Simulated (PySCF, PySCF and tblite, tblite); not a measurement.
**C5H9BOSi: a path driven as rotation about a bond, and NMR exchange**

Aim: the barrier and rate of rotation about a bond in C5H9BOSi (`CBc1cc([SiH3])co1`), and what it does to NMR lines.

Programs: PySCF 2.14.0 with density-fitted response routines of our own, and tblite 0.8.0. All values are computed, except where a source is named. Atoms count from 0 throughout.

## (1) The starting structure

17 atoms, charge 0, multiplicity 1; geometry from: force field or distance geometry start.

Bonds of the start (Å): B1–C2 1.56, B1–H11 1.17, C0–B1 1.61, C0–H10 1.10, C0–H8 1.11, C0–H9 1.12, C2–C3 1.40, C2–O7 1.31, C3–C4 1.39, C3–H12 1.06, C4–C6 1.37, C4–Si5 1.85, C6–H16 1.09, C6–O7 1.32, Si5–H13 1.47, Si5–H14 1.46, Si5–H15 1.46.

## (2) GFN2-xTB relaxation, start minimum

Job settings and geometry (Å):

```
{"job": {"xc": "GFN2-xTB", "basis": "xTB", "kind": "relax"}, "charge": 0, "multiplicity": 1}
C      3.359900     0.029400     0.324300
B      2.107400     0.476300    -0.574800
C      0.667800     0.069300    -0.149800
C     -0.492000     0.406200    -0.852400
C     -1.521200    -0.165300    -0.113300
Si    -3.324600    -0.022300    -0.483100
C     -0.944300    -0.777200     0.966600
O      0.364600    -0.621500     0.922800
H      3.396500    -1.078200     0.386600
H      3.239900     0.453100     1.350200
H      4.286900     0.407400    -0.132600
H      2.287600     1.102200    -1.544800
H     -0.575600     0.979600    -1.744800
H     -3.847900     1.183500     0.167700
H     -4.020500    -1.199700     0.038300
H     -3.524700     0.075000    -1.921500
H     -1.466900    -1.305800     1.759500
```

Launch:

```bash
> OMP_NUM_THREADS=1 python ens_run.py task.json out
```

One launch serves the whole session.

Output:

```text
step      E/eV     max force
  0    -606.67170    3.084
  1    -606.81736    0.682
  2    -606.84671    0.369
  3    -606.86890    0.295
  4    -606.87507    0.259
  5    -606.88452    0.195
  6    -606.88788    0.143
  7    -606.89101    0.145
  8    -606.89312    0.109
  9    -606.89478    0.109
 10    -606.89580    0.068
 11    -606.89664    0.063
 12    -606.89743    0.096
 13    -606.89815    0.085
 14    -606.89865    0.065
 15    -606.89897    0.052
 16    -606.89924    0.042
 17    -606.89950    0.057
 18    -606.89976    0.049
 19    -606.89997    0.037
 20    -606.90016    0.037
 21    -606.90038    0.051
 22    -606.90065    0.064
 23    -606.90093    0.052
 24    -606.90115    0.040
 25    -606.90135    0.043
 26    -606.90159    0.043
 27    -606.90190    0.042
 28    -606.90223    0.048
 29    -606.90251    0.045
 30    -606.90270    0.032
 31    -606.90287    0.035
 32    -606.90304    0.029
 33    -606.90318    0.030
 34    -606.90329    0.029
 35    -606.90338    0.033
 36    -606.90349    0.028
 37    -606.90362    0.030
 38    -606.90374    0.029
 39    -606.90384    0.028
 40    -606.90389    0.025
 41    -606.90393    0.015
 42    -606.90396    0.013
 43    -606.90398    0.012
 44    -606.90400    0.013
 45    -606.90403    0.015
 46    -606.90407    0.016
 47    -606.90411    0.016
 48    -606.90415    0.014
 49    -606.90419    0.020
 50    -606.90424    0.025
 51    -606.90427    0.017
 52    -606.90429    0.010
 53    -606.90430    0.009
 54    -606.90431    0.014
 55    -606.90433    0.018
 56    -606.90435    0.013
 57    -606.90436    0.007
 58    -606.90436    0.006
 59    -606.90437    0.008
 60    -606.90438    0.013
 61    -606.90440    0.014
 62    -606.90442    0.011
 63    -606.90443    0.011
 64    -606.90444    0.008
 65    -606.90445    0.009
 66    -606.90446    0.009
 67    -606.90447    0.011
 68    -606.90449    0.010
 69    -606.90450    0.010
 70    -606.90452    0.011
 71    -606.90453    0.011
 72    -606.90455    0.011
 73    -606.90456    0.011
 74    -606.90459    0.014
 75    -606.90462    0.016
 76    -606.90466    0.020
 77    -606.90470    0.023
 78    -606.90475    0.023
 79    -606.90479    0.020
 80    -606.90484    0.021
 81    -606.90490    0.022
 82    -606.90498    0.024
 83    -606.90508    0.030
 84    -606.90522    0.031
 85    -606.90535    0.034
 86    -606.90546    0.039
 87    -606.90554    0.041
 88    -606.90571    0.039
 89    -606.90588    0.034
 90    -606.90603    0.034
 91    -606.90613    0.025
 92    -606.90623    0.022
 93    -606.90632    0.025
 94    -606.90641    0.029
 95    -606.90640    0.040
 96    -606.90652    0.025
 97    -606.90658    0.023
 98    -606.90675    0.018
 99    -606.90681    0.019
100    -606.90687    0.020
101    -606.90692    0.024
102    -606.90699    0.029
103    -606.90709    0.030
104    -606.90720    0.031
105    -606.90729    0.037
106    -606.90742    0.031
107    -606.90757    0.030
108    -606.90772    0.033
109    -606.90782    0.033
110    -606.90790    0.016
111    -606.90794    0.017
112    -606.90797    0.015
113    -606.90803    0.023
114    -606.90809    0.029
115    -606.90816    0.025
116    -606.90821    0.022
117    -606.90825    0.020
118    -606.90829    0.021
119    -606.90831    0.012
120    -606.90833    0.013
121    -606.90835    0.008
122    -606.90837    0.014
123    -606.90838    0.013
124    -606.90841    0.013
125    -606.90844    0.017
126    -606.90848    0.018
127    -606.90853    0.026
128    -606.90859    0.029
129    -606.90868    0.025
130    -606.90878    0.026
131    -606.90890    0.029
132    -606.90901    0.028
133    -606.90909    0.023
134    -606.90917    0.020
135    -606.90928    0.028
136    -606.90942    0.034
137    -606.90957    0.033
138    -606.90967    0.044
139    -606.90982    0.038
140    -606.90994    0.029
141    -606.91014    0.020
142    -606.91020    0.022
143    -606.91032    0.028
144    -606.91041    0.028
145    -606.91053    0.031
146    -606.91064    0.034
147    -606.91075    0.028
148    -606.91085    0.031
149    -606.91093    0.033
150    -606.91104    0.031
151    -606.91115    0.028
152    -606.91128    0.026
153    -606.91143    0.026
154    -606.91161    0.030
155    -606.91178    0.033
156    -606.91186    0.043
157    -606.91201    0.033
158    -606.91211    0.024
159    -606.91224    0.018
160    -606.91230    0.016
161    -606.91237    0.017
162    -606.91242    0.017
163    -606.91247    0.024
164    -606.91254    0.026
165    -606.91264    0.021
166    -606.91271    0.023
167    -606.91277    0.021
168    -606.91284    0.022
169    -606.91292    0.024
170    -606.91299    0.021
171    -606.91306    0.025
172    -606.91313    0.021
173    -606.91323    0.022
174    -606.91338    0.035
175    -606.91357    0.042
176    -606.91380    0.040
177    -606.91408    0.043
178    -606.91443    0.051
179    -606.91478    0.056
180    -606.91461    0.140
181    -606.91538    0.041
182    -606.91560    0.030
183    -606.91600    0.041
184    -606.91611    0.036
185    -606.91630    0.025
186    -606.91642    0.020
187    -606.91652    0.023
188    -606.91663    0.028
189    -606.91675    0.032
190    -606.91685    0.037
191    -606.91702    0.040
192    -606.91721    0.044
193    -606.91740    0.028
194    -606.91745    0.069
195    -606.91762    0.029
196    -606.91768    0.023
197    -606.91784    0.036
198    -606.91791    0.030
199    -606.91807    0.027
200    -606.91819    0.029
201    -606.91835    0.034
202    -606.91850    0.039
203    -606.91843    0.086
204    -606.91875    0.023
205    -606.91887    0.019
206    -606.91915    0.044
207    -606.91926    0.029
208    -606.91945    0.022
209    -606.91980    0.041
210    -606.92003    0.045
211    -606.92030    0.035
212    -606.92047    0.037
213    -606.92060    0.027
214    -606.92068    0.021
215    -606.92076    0.017
216    -606.92081    0.016
217    -606.92086    0.020
218    -606.92091    0.018
219    -606.92096    0.016
220    -606.92100    0.013
221    -606.92104    0.014
222    -606.92108    0.014
223    -606.92109    0.019
224    -606.92113    0.015
225    -606.92115    0.011
226    -606.92118    0.008
227    -606.92119    0.008
228    -606.92120    0.007
229    -606.92121    0.006
230    -606.92122    0.007
231    -606.92123    0.007
232    -606.92123    0.006
233    -606.92124    0.005
234    -606.92124    0.004
235    -606.92124    0.003
236    -606.92125    0.004
237    -606.92125    0.003
238    -606.92125    0.002
```

Gain 0.250 eV; displacement 0.48 Å root mean square.

## (3) Relaxed scan, rotation

Job settings and geometry (Å):

```
{"job": {"xc": "GFN2-xTB", "basis": "xTB", "coordinate": [["t", [0, 1, 2, 3], 0.25], ["t", [0, 1, 2, 7], 0.25], ["t", [11, 1, 2, 3], 0.25], ["t", [11, 1, 2, 7], 0.25]], "kind": "drive"}, "charge": 0, "multiplicity": 1}
C      3.333520     0.014013     0.351937
B      2.122848     0.630726    -0.439735
C      0.688558     0.175807    -0.174410
C     -0.505974     0.572386    -0.744982
C     -1.553534    -0.160639    -0.142420
Si    -3.385901    -0.059169    -0.502094
C     -0.913025    -0.964952     0.767338
O      0.401206    -0.780686     0.761616
H      3.044713    -0.724291     1.094994
H      3.902529     0.793949     0.857394
H      4.035169    -0.460445    -0.334067
H      2.297265     1.454280    -1.254871
H     -0.613534     1.311541    -1.513620
H     -3.849518     1.308263    -0.252611
H     -4.082632    -0.999723     0.377148
H     -3.620216    -0.408434    -1.905898
H     -1.308474    -1.690597     1.453195
```

Output:

```text
point  coordinate     E/eV
  0    -75.200     -606.90303
  1    -60.500     -606.85207
  2    -45.700     -606.77455
  3    -30.700     -606.68385
  4    -15.400     -606.60512
  5      0.100     -606.56951
  6     15.600     -606.59737
  7     30.900     -606.67337
  8     45.900     -606.76318
  9     60.700     -606.84027
 10     75.400     -606.88941
 11     90.100     -606.90613
```

The highest point is number 5, 7.7 kcal/mol above the first.

## (4) Nudged elastic band, leg 1

The job, as its differences from that of step 3:

```diff
@@ -1,2 +1,2 @@
-{"job": {"xc": "GFN2-xTB", "basis": "xTB", "coordinate": [["t", [0, 1, 2, 3], 0.25], ["t", [0, 1, 2, 7], 0.25], ["t", [11, 1, 2, 3], 0.25], ["t", [11, 1, 2, 7], 0.25]], "kind": "drive"}, "charge": 0, "multiplicity": 1}
+{"job": {"xc": "GFN2-xTB", "basis": "xTB", "kind": "neb"}, "charge": 0, "multiplicity": 1}
 C      3.333520     0.014013     0.351937
```

Output:

```text
image   E - E0 / eV
  0       0.0000
  1       0.0774
  2       0.2846
  3       0.3221
  4       0.0912
  5       0.0111
  6       0.0050
```

The highest point is number 3, 7.4 kcal/mol above the first.

## (5) Saddle search, leg 1

Job settings and geometry (Å):

```
{"job": {"xc": "GFN2-xTB", "basis": "xTB", "kind": "saddle"}, "charge": 0, "multiplicity": 1}
C      3.234532    -0.128973    -0.227019
B      2.152748     0.817727     0.401573
C      0.655200     0.381000     0.419195
C     -0.308566     0.305909    -0.549574
C     -1.517356    -0.129309     0.067346
Si    -3.204236    -0.346928    -0.703505
C     -1.181703    -0.299492     1.378625
O      0.101052     0.015904     1.608153
H      3.097462    -1.156065     0.110843
H      4.257551     0.164971    -0.009955
H      3.126539    -0.165374    -1.310685
H      2.448442     1.841108     0.891035
H     -0.185029     0.553976    -1.584757
H     -3.905833     0.941556    -0.722759
H     -3.965484    -1.311681     0.093569
H     -3.051271    -0.832260    -2.076689
H     -1.754049    -0.652068     2.214604
```

Output:

```text
step      E/eV     max force
  0    -606.59910   0.0678
  1    -606.58899   0.1580
  2    -606.59512   0.0641
  3    -606.58841   0.0733
  4    -606.58255   0.0960
  5    -606.57953   0.0984
  6    -606.57570   0.0364
  7    -606.57288   0.0703
  8    -606.57459   0.0224
  9    -606.57356   0.0538
 10    -606.57418   0.0134
 11    -606.57378   0.0092
 12    -606.57364   0.0355
 13    -606.57367   0.0051
 14    -606.57368   0.0102
 15    -606.57377   0.0076
 16    -606.57391   0.0102
 17    -606.57401   0.0112
 18    -606.57407   0.0282
 19    -606.57406   0.0024
lowest wavenumbers (cm-1): -157.1 38.0 51.2 81.2 123.8 178.6
```

Point group C1; 1 imaginary mode, 157i cm⁻¹, carried by H11, C0, B1, C3. Steps downhill from it reached both ends.

## (6) Shieldings, start: PBE0/pcSseg-1

Job settings and geometry (Å):

```
{"job": {"kind": "nmr", "xc": "PBE0", "basis": "pcSseg-1", "pop": false}, "charge": 0, "multiplicity": 1}
C      3.333520     0.014013     0.351937
B      2.122848     0.630726    -0.439735
C      0.688558     0.175807    -0.174410
C     -0.505974     0.572386    -0.744982
C     -1.553534    -0.160639    -0.142420
Si    -3.385901    -0.059169    -0.502094
C     -0.913025    -0.964952     0.767338
O      0.401206    -0.780686     0.761616
H      3.044713    -0.724291     1.094994
H      3.902529     0.793949     0.857394
H      4.035169    -0.460445    -0.334067
H      2.297265     1.454280    -1.254871
H     -0.613534     1.311541    -1.513620
H     -3.849518     1.308263    -0.252611
H     -4.082632    -0.999723     0.377148
H     -3.620216    -0.408434    -1.905898
H     -1.308474    -1.690597     1.453195
```

Output:

```text
coarse grid: 14808 points
cycle   1  E = -584.8586220081  dE =  1.123e+00  |g| = 5.050e-01  |ddm| = 3.755e+00
cycle   2  E = -584.8313669755  dE =  2.726e-02  |g| = 6.380e-01  |ddm| = 9.393e-01
cycle   3  E = -584.9179467669  dE = -8.658e-02  |g| = 1.173e-01  |ddm| = 5.228e-01
cycle   4  E = -584.9203123835  dE = -2.366e-03  |g| = 4.944e-02  |ddm| = 1.094e-01
cycle   5  E = -584.9208326400  dE = -5.203e-04  |g| = 1.472e-02  |ddm| = 5.052e-02
cycle   6  E = -584.9208846054  dE = -5.197e-05  |g| = 5.112e-03  |ddm| = 1.817e-02
cycle   7  E = -584.9208909170  dE = -6.312e-06  |g| = 1.365e-03  |ddm| = 5.301e-03
final grid: 138736 points
cycle   8  E = -584.9752771653  dE = -2.514e-05  |g| = 1.075e-02  |ddm| = 3.233e-02
cycle   9  E = -584.9752431530  dE =  3.401e-05  |g| = 1.715e-02  |ddm| = 1.788e-02
cycle  10  E = -584.9752993988  dE = -5.625e-05  |g| = 2.559e-03  |ddm| = 1.164e-02
cycle  11  E = -584.9753009840  dE = -1.585e-06  |g| = 2.644e-04  |ddm| = 2.428e-03
cycle  12  E = -584.9753009957  dE = -1.172e-08  |g| = 1.366e-04  |ddm| = 3.259e-04
cycle  13  E = -584.9753010004  dE = -4.649e-09  |g| = 2.636e-05  |ddm| = 1.376e-04
cycle  14  E = -584.9753010005  dE = -1.412e-10  |g| = 8.486e-06  |ddm| = 2.685e-05
converged SCF energy = -584.9753010005

GIAO shielding tensors (ppm)
atom      isotropic    diamagn.    paramagn.     s11        s22        s33       span
  0 C      177.939     251.880     -73.941    152.039    184.421    197.356     45.317
  1 B       37.824     191.269    -153.445    -32.241     22.067    123.645    155.886
  2 C       12.863     255.511    -242.648    -73.816     13.942     98.463    172.279
  3 C       39.140     256.007    -216.867    -57.131     27.190    147.363    204.494
  4 C       70.216     261.745    -191.529    -10.179     48.481    172.347    182.527
  5 Si     435.167     880.418    -445.250    417.353    424.346    463.803     46.450
  6 C       23.919     252.861    -228.942    -65.651     39.134     98.275    163.927
  7 O        1.815     399.725    -397.909   -171.645    -75.299    252.390    424.035
  8 H       29.867      32.388      -2.521     24.785     29.989     34.828     10.043
  9 H       30.824      28.009       2.815     26.927     28.488     37.057     10.129
 10 H       30.870      27.933       2.937     26.982     28.502     37.127     10.145
 11 H       24.870      30.950      -6.080     20.607     25.367     28.636      8.028
 12 H       23.983      34.581     -10.598     21.966     22.484     27.500      5.534
 13 H       27.141      28.269      -1.127     23.703     25.417     32.304      8.601
 14 H       27.263      28.093      -0.830     23.438     26.271     32.078      8.640
 15 H       27.140      28.203      -1.063     23.718     25.392     32.310      8.592
 16 H       23.774      32.014      -8.240     20.377     24.071     26.875      6.498
```

It took 24 s on 1 thread of Arm Neoverse V1, shared host; peak memory 0.9 GiB.

Key values: HOMO -7.15 eV, LUMO -1.64 eV; dipole 1.08 D.

## (7) Shieldings, saddle of leg 1: PBE0/pcSseg-1

Job settings and geometry (Å):

```
{"job": {"kind": "nmr", "xc": "PBE0", "basis": "pcSseg-1", "pop": false}, "charge": 0, "multiplicity": 1}
C      3.224860    -0.142723    -0.177167
B      2.141236     0.853003     0.362198
C      0.648241     0.393402     0.440417
C     -0.348847     0.434122    -0.493895
C     -1.522248    -0.122202     0.094159
Si    -3.199549    -0.328120    -0.699750
C     -1.137187    -0.461292     1.357421
O      0.153662    -0.160871     1.579169
H      3.042513    -1.176222     0.109315
H      4.244876     0.118693     0.091665
H      3.171571    -0.122943    -1.267643
H      2.421830     1.953929     0.652568
H     -0.265355     0.816665    -1.491768
H     -3.755565     0.989771    -1.023789
H     -4.081550    -1.028592     0.235937
H     -3.060092    -1.105693    -1.935592
H     -1.678398    -0.910927     2.166755
```

Output:

```text
coarse grid: 14808 points
cycle   1  E = -584.8390797413  dE =  1.120e+00  |g| = 5.008e-01  |ddm| = 3.767e+00
cycle   2  E = -584.8217339961  dE =  1.735e-02  |g| = 5.886e-01  |ddm| = 8.922e-01
cycle   3  E = -584.8971178690  dE = -7.538e-02  |g| = 7.607e-02  |ddm| = 4.620e-01
cycle   4  E = -584.8981135540  dE = -9.957e-04  |g| = 3.092e-02  |ddm| = 7.405e-02
cycle   5  E = -584.8983329852  dE = -2.194e-04  |g| = 5.365e-03  |ddm| = 2.845e-02
cycle   6  E = -584.8983372566  dE = -4.271e-06  |g| = 3.486e-03  |ddm| = 7.158e-03
cycle   7  E = -584.8983399868  dE = -2.730e-06  |g| = 5.586e-04  |ddm| = 3.198e-03
final grid: 138736 points
cycle   8  E = -584.9531992924  dE = -2.339e-05  |g| = 1.230e-02  |ddm| = 2.768e-02
cycle   9  E = -584.9531487393  dE =  5.055e-05  |g| = 2.047e-02  |ddm| = 2.101e-02
cycle  10  E = -584.9532276646  dE = -7.893e-05  |g| = 2.637e-03  |ddm| = 1.423e-02
cycle  11  E = -584.9532293842  dE = -1.720e-06  |g| = 3.218e-04  |ddm| = 2.588e-03
cycle  12  E = -584.9532294027  dE = -1.854e-08  |g| = 1.503e-04  |ddm| = 3.715e-04
cycle  13  E = -584.9532294082  dE = -5.472e-09  |g| = 2.505e-05  |ddm| = 1.433e-04
cycle  14  E = -584.9532294083  dE = -1.330e-10  |g| = 8.323e-06  |ddm| = 2.989e-05
converged SCF energy = -584.9532294083

GIAO shielding tensors (ppm)
atom      isotropic    diamagn.    paramagn.     s11        s22        s33       span
  0 C      166.719     252.078     -85.360    133.176    176.284    190.695     57.519
  1 B       10.479     189.948    -179.469    -71.775    -20.674    123.886    195.661
  2 C       19.480     258.427    -238.948    -70.020     20.690    107.768    177.788
  3 C       68.854     256.709    -187.855    -18.232     69.093    155.701    173.933
  4 C       74.437     260.706    -186.270    -12.322     59.828    175.804    188.126
  5 Si     434.957     880.550    -445.594    415.951    422.819    466.099     50.148
  6 C       31.077     253.226    -222.149    -54.546     48.970     98.808    153.354
  7 O       19.272     399.695    -380.423   -132.189    -52.329    242.334    374.523
  8 H       30.221      31.646      -1.426     26.416     30.435     33.810      7.394
  9 H       29.818      27.228       2.590     26.760     27.420     35.275      8.515
 10 H       31.013      30.229       0.784     26.540     29.930     36.568     10.027
 11 H       23.145      29.481      -6.337     17.706     25.465     26.263      8.557
 12 H       25.450      35.416      -9.966     22.935     25.016     28.398      5.464
 13 H       27.200      28.349      -1.149     23.832     25.281     32.487      8.655
 14 H       27.303      28.233      -0.929     23.545     26.211     32.154      8.609
 15 H       27.214      28.792      -1.578     23.701     25.589     32.352      8.651
 16 H       24.045      31.887      -7.842     21.063     24.534     26.539      5.477
```

It took 24 s on 1 thread of Arm Neoverse V1, shared host; peak memory 0.86 GiB.

Key values: HOMO -6.47 eV, LUMO -1.61 eV; dipole 0.91 D.

(Part 1 of 2 ends here.)
